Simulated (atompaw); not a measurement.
# Pseudopotential generation for Mn: PAW (atompaw), PBE

Do these settings give a usable potential? It is generated, then checked for scattering, ghosts and hardness.

Method: atompaw 4.2.0.5, PBE, scalar-relativistic.

## (1) Settings

Typed settings, in words:

```json
{
  "element": "manganese (Mn, Z = 25)",
  "type": "PAW",
  "frozen core": "[Ne]",
  "valence charge": "15",
  "reference configuration": "3s2 3p6 3d5 4s1 4p0 (charge +1)",
  "partial waves": "3s (bound); 4s (bound); 3p (bound); 4p (bound, empty); 3d (bound); 3d channel at -0.35 Ry",
  "local potential": "ultrasoft scheme with l = 3 at -0.5 Ry, radius 1.60 bohr",
  "core correction": "smooth core density matched at 1.00 bohr",
  "augmentation charge": "besselshape compensation charge, radius 1.55 bohr; PAW radius 1.80 bohr; waves and projectors: bloechl"
}
```

The outer shells as boxes (Hund's rule for the drawing; the calculation is spin-unpolarised):

```
[Ne] core
3s [↑↓]
3p [↑↓][↑↓][↑↓]
3d [↑ ][↑ ][↑ ][↑ ][↑ ]
4s [↑ ]
4p [  ][  ][  ]
```

The nodes and maxima of the atom's own shells, from an earlier all-electron run, set the scale for the radii.

All-electron outer shells of the reference configuration (PBE, scalar-relativistic, ld1.x):

```json
{"shell": "2s", "level (eV)": "-752.06", "outermost node (bohr)": "0.08", "outermost maximum (bohr)": "0.23"}
{"shell": "2p", "level (eV)": "-638.32", "outermost node (bohr)": "–", "outermost maximum (bohr)": "0.19"}
{"shell": "3s", "level (eV)": "-94.10", "outermost node (bohr)": "0.34", "outermost maximum (bohr)": "0.74"}
{"shell": "3p", "level (eV)": "-62.83", "outermost node (bohr)": "0.31", "outermost maximum (bohr)": "0.75"}
{"shell": "3d", "level (eV)": "-14.91", "outermost node (bohr)": "–", "outermost maximum (bohr)": "0.76"}
{"shell": "4s", "level (eV)": "-11.88", "outermost node (bohr)": "1.05", "outermost maximum (bohr)": "2.38"}
{"shell": "4p", "level (eV)": "-7.19", "outermost node (bohr)": "1.15", "outermost maximum (bohr)": "2.95"}
```

## (2) The generation run

Mn.input reads:

```
Mn 25
GGA-PBE scalarrelativistic loggrid 1500 logderivrange -9 5 351
4 4 3 0 0 0
4 0 1
4 1 0
3 2 5
0 0 0
c
c
v
v
c
v
v
v
2
1.80 1.55 1.60 1.00
n
n
y
-0.35
n
bloechl besselshape
3 -0.5 ultrasoft
PWSCFOUT
UPFDX 0.0125d0 UPFXMIN -7.d0 UPFZMESH 25.d0
END
```

Run with:

```
$ atompaw < Mn.input > Mn.log
```

The output, the file Mn (summary file):

```text
 Completed calculations for Mn (AE)

 Exchange-correlation type: GGA, Perdew-Burke-Ernzerhof

 Radial integration grid is logarithmic 
 r0 =   3.3078265E-04 h =   8.2695663E-03   n =      1500 rmax =   8.0000000E+01

 Scalar relativistic calculation

 AEatom converged in  30 iterations
   nz     =  25.00
   delta  =       2.606259758557E-17

 All Electron Orbital energies:         
  n  l      occupancy      energy
  1  0      2.0000000E+00 -4.7317295E+02
  2  0      2.0000000E+00 -5.5275395E+01
  3  0      2.0000000E+00 -6.9164757E+00
  4  0      1.0000000E+00 -8.7301373E-01
  2  1      6.0000000E+00 -4.6915361E+01
  3  1      6.0000000E+00 -4.6179317E+00
  4  1      0.0000000E+00 -5.2869139E-01
  3  2      5.0000000E+00 -1.0957182E+00

 Total energy
   Total                    :    -2315.97297917545848

 ---
 Completed calculations for Mn (SC)

 Exchange-correlation type: GGA, Perdew-Burke-Ernzerhof

 Radial integration grid is logarithmic 
 r0 =   3.3078265E-04 h =   8.2695663E-03   n =      1500 rmax =   8.0000000E+01

 Scalar relativistic calculation

 SCatom converged in   1 iterations
   nz     =  25.00
   delta  =       1.896025252290E-18

 Valence Electron Orbital energies:         
  n  l      occupancy      energy
   3  0      2.0000000E+00 -6.9164757E+00
   4  0      1.0000000E+00 -8.7301373E-01
   3  1      6.0000000E+00 -4.6179317E+00
   4  1      0.0000000E+00 -5.2869139E-01
   3  2      5.0000000E+00 -1.0957182E+00

 Total energy
   Total                    :    -2315.97297917467904
   Valence                  :     -285.21631052775672

 PAW parameters: 
       lmax =            2
         rc =    1.8119196852640607     
        irc =         1042
   rc_shape =    1.5612790494583408     
    rc_vloc =    1.6005051193834015     
    rc_core =    1.0071271113432880     
   Vloc: Non norm-conserving form with l= 3;e=  -5.0000E-01
   Projector type: Bloechl + Gram-Schmidt ortho.
   Bessel compensation charge shape zeroed at   1.5613E+00

 Number of basis functions     6
 No.   n  nodes  l      Energy         Cp coeff         Occ
  1    3    2    0   -0.6916476E+01  0.2520693E-01  0.2000000E+01
  2    4    3    0   -0.8730137E+00 -0.3407567E+01  0.1000000E+01
  3    3    1    1   -0.4617932E+01  0.5951194E+01  0.6000000E+01
  4    4    2    1   -0.5286914E+00  0.7124872E+01  0.0000000E+00
  5    3    0    2   -0.1095718E+01  0.1022569E+02  0.5000000E+01
  6  999    1    2   -0.3500000E+00  0.1243348E+02  0.0000000E+00

 Eigenvalues of overlap operator (in the basis of projectors):
    1        4.18601142E-03
    2        5.49889436E-01
    3        1.86176394E+00
    4        4.20539640E+00
    5        8.68942495E+00
    6        1.43939241E+01

 Orbital leakage outside PAW augmentation regions
   orb  is_core?  %out_of_sphere
   1 0    T          -0.00
   2 0    T           0.00
   3 0    F           0.99
   4 0    F          85.86
   2 1    T           0.00
   3 1    F           2.30
   4 1    F          93.91
   3 2    F          15.25

 Summary of PAW energies
   Total valence energy     :   -285.21630813438247
   Smooth energy            :     68.71568729751363
   One center               :   -353.93199543189610
   Smooth kinetic           :     57.38838669540461
   Vloc energy              :      4.19461493090762
   Smooth exch-corr         :    -15.79309999206257
   One-center xc            :    -87.69191624279190
```

Run time: 2 s. Hardware: 1 thread of Intel Xeon 6975P-C, shared host.

Partial waves on a coarse radial grid (AE all-electron, PS pseudo):

| r (bohr) | 3s AE | 3s PS | 4p AE | 4p PS |
| --- | --- | --- | --- | --- |
| 0.069 | 0.1074 | 0.2325 | 0.0849 | -0.0068 |
| 0.138 | -0.4973 | 0.4561 | 0.1385 | -0.0263 |
| 0.208 | -0.6282 | 0.6651 | 0.1096 | -0.0568 |
| 0.277 | -0.3806 | 0.8465 | 0.0350 | -0.0936 |
| 0.346 | 0.0178 | 0.9980 | -0.0506 | -0.1329 |
| 0.415 | 0.4180 | 1.1160 | -0.1268 | -0.1704 |
| 0.485 | 0.7524 | 1.2004 | -0.1850 | -0.2024 |
| 0.554 | 0.9881 | 1.2491 | -0.2209 | -0.2248 |
| 0.623 | 1.1325 | 1.2657 | -0.2365 | -0.2362 |
| 0.692 | 1.1998 | 1.2537 | -0.2345 | -0.2356 |
| 0.762 | 1.2073 | 1.2170 | -0.2182 | -0.2230 |
| 0.831 | 1.1718 | 1.1612 | -0.1912 | -0.1998 |
| 0.900 | 1.1082 | 1.0911 | -0.1565 | -0.1677 |
| 0.969 | 1.0277 | 1.0113 | -0.1164 | -0.1286 |
| 1.038 | 0.9387 | 0.9258 | -0.0730 | -0.0846 |
| 1.108 | 0.8459 | 0.8372 | -0.0272 | -0.0372 |
| 1.177 | 0.7560 | 0.7509 | 0.0185 | 0.0108 |
| 1.246 | 0.6706 | 0.6679 | 0.0640 | 0.0585 |
| 1.315 | 0.5909 | 0.5897 | 0.1085 | 0.1049 |
| 1.385 | 0.5170 | 0.5166 | 0.1521 | 0.1500 |
| 1.454 | 0.4511 | 0.4510 | 0.1933 | 0.1923 |
| 1.523 | 0.3921 | 0.3921 | 0.2324 | 0.2320 |
| 1.592 | 0.3397 | 0.3397 | 0.2694 | 0.2693 |
| 1.662 | 0.2929 | 0.2929 | 0.3046 | 0.3046 |
| 1.731 | 0.2525 | 0.2525 | 0.3369 | 0.3369 |
| 1.800 | 0.2171 | 0.2171 | 0.3669 | 0.3669 |

## (3) Does it scatter like the atom?

Taken from the files of the generation run. The phase is arctan(r·u′/u) with u = r·R, unwrapped, with energies in Ry. A pole is an energy at which the radial function vanishes at the test radius. The pseudo phase is shifted by a multiple of π to meet the all-electron one at the reference energy. Levels narrower than the energy grid can be missing from the poles. The last column is the largest difference on the grid between −1 and +1 Ry.

| channel | radius (bohr) | reference (Ry) | poles AE | poles PS | window around the reference with phases within 0.05 rad (Ry) | largest difference near zero (rad) |
| --- | --- | --- | --- | --- | --- | --- |
| s | 1.81 | -0.87 | -6.71 | -6.71 | the whole range | 0.006 |
| p | 1.81 | -0.53 | -4.29 | -4.29 | the whole range | 0.000 |
| d | 1.81 | -1.10 | -0.40 | -0.40 | below 3.5 | 0.000 |

Phases (rad) along the scan:

| E (Ry) | s AE | s PS | d AE | d PS |
| --- | --- | --- | --- | --- |
| -9.00 | 1.329 | 1.329 | 1.381 | 1.381 |
| -8.52 | 1.308 | 1.307 | 1.375 | 1.375 |
| -8.04 | 1.270 | 1.269 | 1.369 | 1.369 |
| -7.56 | 1.169 | 1.169 | 1.362 | 1.362 |
| -7.08 | -0.328 | -0.329 | 1.354 | 1.354 |
| -6.60 | -1.626 | -1.626 | 1.345 | 1.345 |
| -6.12 | -1.724 | -1.725 | 1.335 | 1.335 |
| -5.64 | -1.767 | -1.767 | 1.323 | 1.323 |
| -5.16 | -1.796 | -1.796 | 1.309 | 1.310 |
| -4.68 | -1.821 | -1.821 | 1.292 | 1.293 |
| -4.20 | -1.846 | -1.847 | 1.272 | 1.272 |
| -3.72 | -1.874 | -1.874 | 1.244 | 1.244 |
| -3.24 | -1.905 | -1.906 | 1.206 | 1.207 |
| -2.76 | -1.944 | -1.944 | 1.148 | 1.148 |
| -2.28 | -1.992 | -1.992 | 1.043 | 1.043 |
| -1.80 | -2.055 | -2.055 | 0.779 | 0.779 |
| -1.32 | -2.143 | -2.143 | -0.279 | -0.279 |
| -0.84 | -2.273 | -2.273 | -1.317 | -1.317 |
| -0.36 | -2.476 | -2.476 | -1.583 | -1.583 |
| 0.12 | -2.801 | -2.803 | -1.702 | -1.702 |
| 0.60 | -3.261 | -3.265 | -1.783 | -1.782 |
| 1.08 | -3.717 | -3.724 | -1.855 | -1.854 |
| 1.56 | -4.037 | -4.044 | -1.933 | -1.931 |
| 2.04 | -4.236 | -4.244 | -2.030 | -2.027 |
| 2.52 | -4.364 | -4.371 | -2.171 | -2.163 |
| 3.00 | -4.450 | -4.458 | -2.397 | -2.377 |
| 3.48 | -4.513 | -4.521 | -2.785 | -2.736 |
| 3.96 | -4.561 | -4.569 | -3.346 | -3.264 |
| 4.44 | -4.598 | -4.607 | -3.840 | -3.762 |
| 4.92 | -4.629 | -4.639 | -4.139 | -4.079 |

## (4) Plane-wave convergence, by spherical Bessel functions

A separate test, outside the generator: the pseudo-atom's Hamiltonian at the reference potential is diagonalised in spherical Bessel functions j_l(qr) that vanish at 20 bohr, with q² up to the cutoff.

All-electron valence levels (Ry): 3s -6.9165, 4s -0.8730, 3p -4.6179, 4p -0.5287, 3d -1.0957. The lowest levels of each channel (Ry) by cutoff; the last column sums, over occupied levels, occupation times the distance from the level at 400 Ry. A positive value at high cutoff is not a bound level.

| cutoff (Ry) | s #1 | s #2 | p #1 | p #2 | d #1 | f #1 | Σ f·Δε (mRy) |
| --- | --- | --- | --- | --- | --- | --- | --- |
| 8 | -6.0530 | -0.7577 | -3.0726 | -0.3936 | -0.3163 | -0.0565 | 15011.9 |
| 15 | -6.7098 | -0.8420 | -4.1661 | -0.4671 | -0.5832 | -0.0565 | 5717.6 |
| 30 | -6.9096 | -0.8721 | -4.5784 | -0.5176 | -1.0202 | -0.0565 | 629.3 |
| 45 | -6.9162 | -0.8730 | -4.6153 | -0.5277 | -1.0888 | -0.0565 | 51.0 |
| 55 | -6.9164 | -0.8730 | -4.6173 | -0.5285 | -1.0945 | -0.0565 | 9.8 |
| 70 | -6.9165 | -0.8730 | -4.6179 | -0.5287 | -1.0956 | -0.0565 | 1.1 |
| 80 | -6.9165 | -0.8730 | -4.6179 | -0.5287 | -1.0957 | -0.0565 | 0.3 |
| 100 | -6.9165 | -0.8730 | -4.6179 | -0.5287 | -1.0957 | -0.0565 | 0.0 |
| 400 | -6.9165 | -0.8730 | -4.6179 | -0.5287 | -1.0957 | -0.0565 | 0.0 |

The sum stays within 10 mRy from 55 Ry and within 1 mRy from 80 Ry. The sum leaves out empty levels, which can need more. Ghost test: no level below the all-electron spectrum of its channel (s, p, d, f tested).

## (5) Outcome

| quantity | value |
| --- | --- |
| cutoffs for 10 and 1 mRy, occupied levels | 55 Ry and 80 Ry |
| bound ghosts | none found |
| largest phase difference near zero energy, channels read | 0.006 rad |
| lowest eigenvalue of the overlap (Bessel basis) | 0.558 (s) |
| share of valence orbitals outside the PAW sphere | 3s 1 %, 4s 86 %, 3p 2 %, 4p 94 %, 3d 15 % |
| UPF file | written |

It counts as of middling hardness, with 55 Ry needed at the looser tolerance. It is free of bound ghosts as far as tested. Near zero energy the phases of the channels with partial waves agree within 0.006 rad. All of this concerns the isolated atom, not yet a solid.
